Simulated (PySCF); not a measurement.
# UMP2/pc-0 run of Si2H3ClF (SMILES F[SiH][SiH2]Cl)

What is the vertical doublet–quartet gap of Si2H3ClF at UMP2/pc-0? 

The calculation is run with PySCF 2.14.0.

## (1) Starting point

Si2H3ClF has 7 atoms, charge 0, and is taken as a doublet. SMILES: `F[SiH][SiH2]Cl`. Geometry: relaxed at PBE0-D4/def2-TZVP. This is one conformer, not always the lowest.

Bond lengths: F1–Si2 1.610 Å, Si2–Si3 2.344 Å, Si3–Cl4 2.062 Å, Si2–H5 1.492 Å, Si3–H6 1.486 Å, Si3–H7 1.483 Å. Angles: F1–Si2–Si3 111.0°, Si2–Si3–Cl4 104.1°, F1–Si2–H5 107.4°, Si3–Si2–H5 112.6°, Si2–Si3–H6 114.8°, Si2–Si3–H7 111.5°, Cl4–Si3–H6 108.3°, Cl4–Si3–H7 108.7°, H6–Si3–H7 109.2°.

## (2) A single-point energy at UMP2/pc-0

Contents of mol.xyz:

```xyz
7

F     -0.711100    -1.904300     1.447600
Si    -0.864900    -1.133800     0.042900
Si     0.757100     0.544300    -0.177200
Cl     0.253100     1.504900    -1.930300
H     -2.255700    -0.597500    -0.021700
H      0.767100     1.548800     0.918100
H      2.115800    -0.030600    -0.325200
```

Contents of run.py:

```python
from pyscf import gto, scf, mp

system = gto.Mole()
system.atom = 'mol.xyz'
system.spin = 1
system.charge = 0
system.max_memory = 1860
system.basis = 'pc-0'
system.verbose = 3
system.build()

mf = scf.UHF(system)
mf.conv_tol = 1e-10
mf.kernel()
if not mf.converged:
    mf = mf.newton().run(mf.mo_coeff, mf.mo_occ)

pt = mp.MP2(mf, frozen=16).run()
e_final = pt.e_tot
print(f'total energy: {e_final:.8f} hartree')
```

The run is started by

```
OMP_NUM_THREADS=1 python run.py
```

Output:

```text
converged SCF energy = -1137.69515409513  <S^2> = 0.75304213  2S+1 = 2.0030398
E(UMP2) = -1137.90815774979  E_corr = -0.213003654657706
E(SCS-UMP2) = -1137.90969866431  E_corr = -0.214544569180761
total energy: -1137.90815775 hartree
```

Run time: 1.2 s. Hardware: 1 thread of Intel Xeon Platinum 8488C (Sapphire Rapids), shared host; peak memory 0.13 GiB.

## (3) The quartet

Contents of input.py:

```python
from pyscf import gto, mp

system = gto.M(
    atom='''
F     -0.711100    -1.904300     1.447600
Si    -0.864900    -1.133800     0.042900
Si     0.757100     0.544300    -0.177200
Cl     0.253100     1.504900    -1.930300
H     -2.255700    -0.597500    -0.021700
H      0.767100     1.548800     0.918100
H      2.115800    -0.030600    -0.325200
''',
    basis='pc-0',
    spin=3,
    verbose=4,
    max_memory=1860,
    charge=0,
)

mf = system.UHF()
mf.conv_tol = 1e-10
mf.kernel()
if not mf.converged:
    mf = mf.newton().run(mf.mo_coeff, mf.mo_occ)

pt = mp.MP2(mf, frozen=16).run()
energy = pt.e_tot
print('Final energy', energy)
```

The run is started by

```
OMP_NUM_THREADS=1 python input.py
```

Output:

```text
PySCF version 2.14.0

[INPUT] num. atoms = 7
[INPUT] num. electrons = 57
[INPUT] charge = 0
[INPUT] spin (= nelec alpha-beta = 2S) = 3
[INPUT] symmetry False subgroup None
[INPUT] Mole.unit = angstrom
[INPUT] Symbol           X                Y                Z      unit          X                Y                Z       unit  Magmom
[INPUT]  1 F     -0.711100000000  -1.904300000000   1.447600000000 AA   -1.343784247178  -3.598605459009   2.735567537920 Bohr   0.0
[INPUT]  2 Si    -0.864900000000  -1.133800000000   0.042900000000 AA   -1.634424125136  -2.142571480032   0.081069250744 Bohr   0.0
[INPUT]  3 Si     0.757100000000   0.544300000000  -0.177200000000 AA    1.430711648908   1.028577929601  -0.334859469273 Bohr   0.0
[INPUT]  4 Cl     0.253100000000   1.504900000000  -1.930300000000 AA    0.478289682127   2.843848844858  -3.647738338248 Bohr   0.0
[INPUT]  5 H     -2.255700000000  -0.597500000000  -0.021700000000 AA   -4.262655219181  -1.129111359428  -0.041007056903 Bohr   0.0
[INPUT]  6 H      0.767100000000   1.548800000000   0.918100000000 AA    1.449608910154   2.926807821726   1.734957554963 Bohr   0.0
[INPUT]  7 H      2.115800000000  -0.030600000000  -0.325200000000 AA    3.998282534355  -0.057825619412  -0.614538935709 Bohr   0.0

[... 27 lines left out ...]
WARN: HOMO 0.0482774892337543 >= LUMO -0.303762498633665
[... 5 lines left out ...]
WARN: HOMO -0.152755602992627 >= LUMO -0.199544830540333
[... 5 lines left out ...]
WARN: HOMO -0.149952205133232 >= LUMO -0.172725843381613
[... 5 lines left out ...]
WARN: HOMO -0.149170114393058 >= LUMO -0.154590383769616
[... 5 lines left out ...]
WARN: HOMO -0.151948170639002 >= LUMO -0.151091609603014
[... 106 lines left out ...]
converged SCF energy = -1137.44612810235  <S^2> = 3.7600015  2S+1 = 4.0049976
[... 1 line left out ...]
******** <class 'pyscf.mp.ump2.UMP2'> ********
nocc = (np.int64(14), np.int64(11)), nmo = (38, 38)
frozen orbitals 16
E(UMP2) = -1137.65370963838  E_corr = -0.207581536028375
E(SCS-UMP2) = -1137.65311721968  E_corr = -0.206989117336805
E_corr(same-spin) = -0.0485869914198978
E_corr(oppo-spin) = -0.158994544608477
Final energy -1137.6537096383763
```

Wall time 1.7 s (1 thread of Intel Xeon Platinum 8488C (Sapphire Rapids), shared host); peak memory 0.13 GiB.

## (4) Summary of results

At UMP2/pc-0, 16 core orbitals frozen:

| quantity | value |
| --- | --- |
| doublet: total energy | -1137.90816 Eh |
| doublet: dipole moment (Hartree–Fock density) | 0.87 D |
| doublet: HOMO energy (Hartree–Fock orbitals) (highest over α and β) | -9.53 eV |
| doublet: LUMO energy (Hartree–Fock orbitals) (lowest over α and β) | 0.40 eV |
| doublet: correlation energy (16 core orbitals frozen) | -213.0 mEh |
| doublet: ⟨S²⟩ of the reference determinant | 0.753 |
| quartet: total energy | -1137.65371 Eh |
| quartet: dipole moment (Hartree–Fock density) | 3.42 D |
| quartet: HOMO energy (Hartree–Fock orbitals) (highest over α and β) | -4.58 eV |
| quartet: LUMO energy (Hartree–Fock orbitals) (lowest over α and β) | -3.27 eV |
| quartet: correlation energy (16 core orbitals frozen) | -207.6 mEh |
| quartet: ⟨S²⟩ of the reference determinant | 3.760 |
| vertical energy of the quartet above the doublet | 6.924 eV |

At this shape the quartet lies 6.92 eV (668 kJ/mol) above the doublet. Mulliken charges (doublet) of the mean-field density run from -0.50 on F1 to +0.64 on Si2; they depend strongly on the basis.
